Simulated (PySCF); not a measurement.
**CH5FSSn (SMILES FC[S][SnH3]): HF/ccECP-cc-pVDZ (core potential)**

What is the vertical singlet–triplet gap of CH5FSSn at HF/ccECP-cc-pVDZ (core potential)? 

Program for the calculation: PySCF 2.14.0.

### 1 The molecule

CH5FSSn: 9 atoms, total charge 0, spin state singlet. As SMILES, `FC[S][SnH3]`. The shape is that of a PBE0-D4/def2-TZVP optimisation. This is a higher conformer, about 13 kJ/mol above the lowest found by a separate search.

Bond lengths: F1–C2 1.369 Å, C2–S3 1.820 Å, S3–Sn4 2.401 Å, C2–H5 1.093 Å, C2–H6 1.093 Å, Sn4–H7 1.707 Å, Sn4–H8 1.698 Å, Sn4–H9 1.707 Å. Some angles: F1–C2–S3 108.0°, C2–S3–Sn4 98.1°, F1–C2–H5 108.2°, F1–C2–H6 108.3°, S3–C2–H5 110.7°, S3–C2–H6 110.7°, S3–Sn4–H7 108.9°, S3–Sn4–H8 105.2°, S3–Sn4–H9 108.8°, H5–C2–H6 110.8°.

### 2 A single-point energy at HF/ccECP-cc-pVDZ (core potential)

input.py

```python
from pyscf import gto, scf

molecule = gto.M(
    atom='''
F    1.926100   2.041700  -0.723500
C    0.818200   1.293200  -0.431700
S    1.367100  -0.401900  -0.062000
Sn  -0.781200  -1.350500   0.436100
H    0.158800   1.304400  -1.302700
H    0.323800   1.737400   0.435400
H   -1.784400  -1.198300  -0.936800
H   -0.471500  -2.974500   0.822500
H   -1.468400  -0.497600   1.745600
''',
    verbose=3,
    charge=0,
    ecp={'F': 'ccecp', 'C': 'ccecp', 'S': 'ccecp', 'Sn': 'ccecp', 'H': 'ccecp'},
    basis='ccecp-cc-pvdz',
    max_memory=1860,
)

mf = scf.RHF(molecule)
mf.conv_tol = 1e-10
mf.kernel()
if not mf.converged:
    mf = mf.newton().run(mf.mo_coeff, mf.mo_occ)

e_final = mf.e_tot
print(f'total energy: {e_final:.8f} hartree')
```

The run is started by

```bash
OMP_NUM_THREADS=1 python input.py
```

Output:

```text
converged SCF energy = -45.6484589572716
total energy: -45.64845896 hartree
```

It took 5.1 s on 1 thread of Arm Neoverse V2, shared host; peak memory 0.14 GiB.

### 3 The triplet, same level

run.py

```python
from pyscf import gto, scf

mol = gto.M(
    atom='''
F      1.926100     2.041700    -0.723500
C      0.818200     1.293200    -0.431700
S      1.367100    -0.401900    -0.062000
Sn    -0.781200    -1.350500     0.436100
H      0.158800     1.304400    -1.302700
H      0.323800     1.737400     0.435400
H     -1.784400    -1.198300    -0.936800
H     -0.471500    -2.974500     0.822500
H     -1.468400    -0.497600     1.745600
''',
    ecp={'F': 'ccecp', 'C': 'ccecp', 'S': 'ccecp', 'Sn': 'ccecp', 'H': 'ccecp'},
    spin=2,
    max_memory=1860,
    charge=0,
    verbose=4,
    basis='ccecp-cc-pvdz',
)

mf = scf.UHF(mol)
mf.conv_tol = 1e-10
mf.kernel()
if not mf.converged:
    mf = mf.newton().run(mf.mo_coeff, mf.mo_occ)

energy = mf.e_tot
print('Final energy', energy)
```

The run is started by

```bash
OMP_NUM_THREADS=1 python run.py
```

Output:

```text
PySCF version 2.14.0

[INPUT] num. atoms = 9
[INPUT] num. electrons = 26
[INPUT] charge = 0
[INPUT] spin (= nelec alpha-beta = 2S) = 2
[INPUT] symmetry False subgroup None
[INPUT] Mole.unit = angstrom
[INPUT] Symbol           X                Y                Z      unit          X                Y                Z       unit  Magmom
[INPUT]  1 F      1.926100000000   2.041700000000  -0.723500000000 AA    3.639801488525   3.858253828524  -1.367216851123 Bohr   0.0
[INPUT]  2 C      0.818200000000   1.293200000000  -0.431700000000 AA    1.546173915119   2.443793824288  -0.815794767975 Bohr   0.0
[INPUT]  3 S      1.367100000000  -0.401900000000  -0.062000000000 AA    2.583444584893  -0.759480929463  -0.117163019723 Bohr   0.0
[INPUT]  4 Sn    -0.781200000000  -1.350500000000   0.436100000000 AA   -1.476254048510  -2.552075131225   0.824109562923 Bohr   0.0
[INPUT]  5 H      0.158800000000   1.304400000000  -1.302700000000 AA    0.300088508581   2.464958756883  -2.461746222471 Bohr   0.0
[INPUT]  6 H      0.323800000000   1.737400000000   0.435400000000 AA    0.611893319134   3.283210168819   0.822786754636 Bohr   0.0
[INPUT]  7 H     -1.784400000000  -1.198300000000  -0.936800000000 AA   -3.372027296674  -2.264458815066  -1.770295433493 Bohr   0.0
[INPUT]  8 H     -0.471500000000  -2.974500000000   0.822500000000 AA   -0.891005867732  -5.620990357519   1.554299737455 Bohr   0.0
[INPUT]  9 H     -1.468400000000  -0.497600000000   1.745600000000 AA   -2.774873841311  -0.940327719584   3.298705923041 Bohr   0.0

nuclear repulsion = 61.1164781033226
number of shells = 35
number of NR pGTOs = 248
number of NR cGTOs = 77
basis = ccecp-cc-pvdz
ecp = {'F': 'ccecp', 'C': 'ccecp', 'S': 'ccecp', 'Sn': 'ccecp', 'H': 'ccecp'}

[... 20 lines left out ...]
WARN: HOMO 0.0434546367916917 >= LUMO -0.279302280526198
[... 82 lines left out ...]
converged SCF energy = -45.4612673370695  <S^2> = 2.0222527  2S+1 = 3.0147986
Final energy -45.46126733706945
```

It took 5.7 s on 1 thread of Arm Neoverse V2, shared host; peak memory 0.14 GiB.

### 4 Results

Level: HF/ccECP-cc-pVDZ (core potential).

| quantity | value |
| --- | --- |
| singlet: total energy | -45.64846 Eh |
| singlet: dipole moment | 3.76 D |
| singlet: HOMO energy | -9.82 eV |
| singlet: LUMO energy | 2.65 eV |
| singlet: HOMO–LUMO gap | 12.47 eV |
| triplet: total energy | -45.46127 Eh |
| triplet: dipole moment | 1.89 D |
| triplet: HOMO energy (highest over α and β) | -3.72 eV |
| triplet: LUMO energy (lowest over α and β) | -1.15 eV |
| triplet: ⟨S²⟩ | 2.022 |
| vertical energy of the triplet above the singlet | 5.094 eV |

What this shows: At this shape the triplet lies 5.09 eV (491 kJ/mol) above the singlet. Mulliken charges (singlet) run from -0.38 on S3 to +0.68 on Sn4.
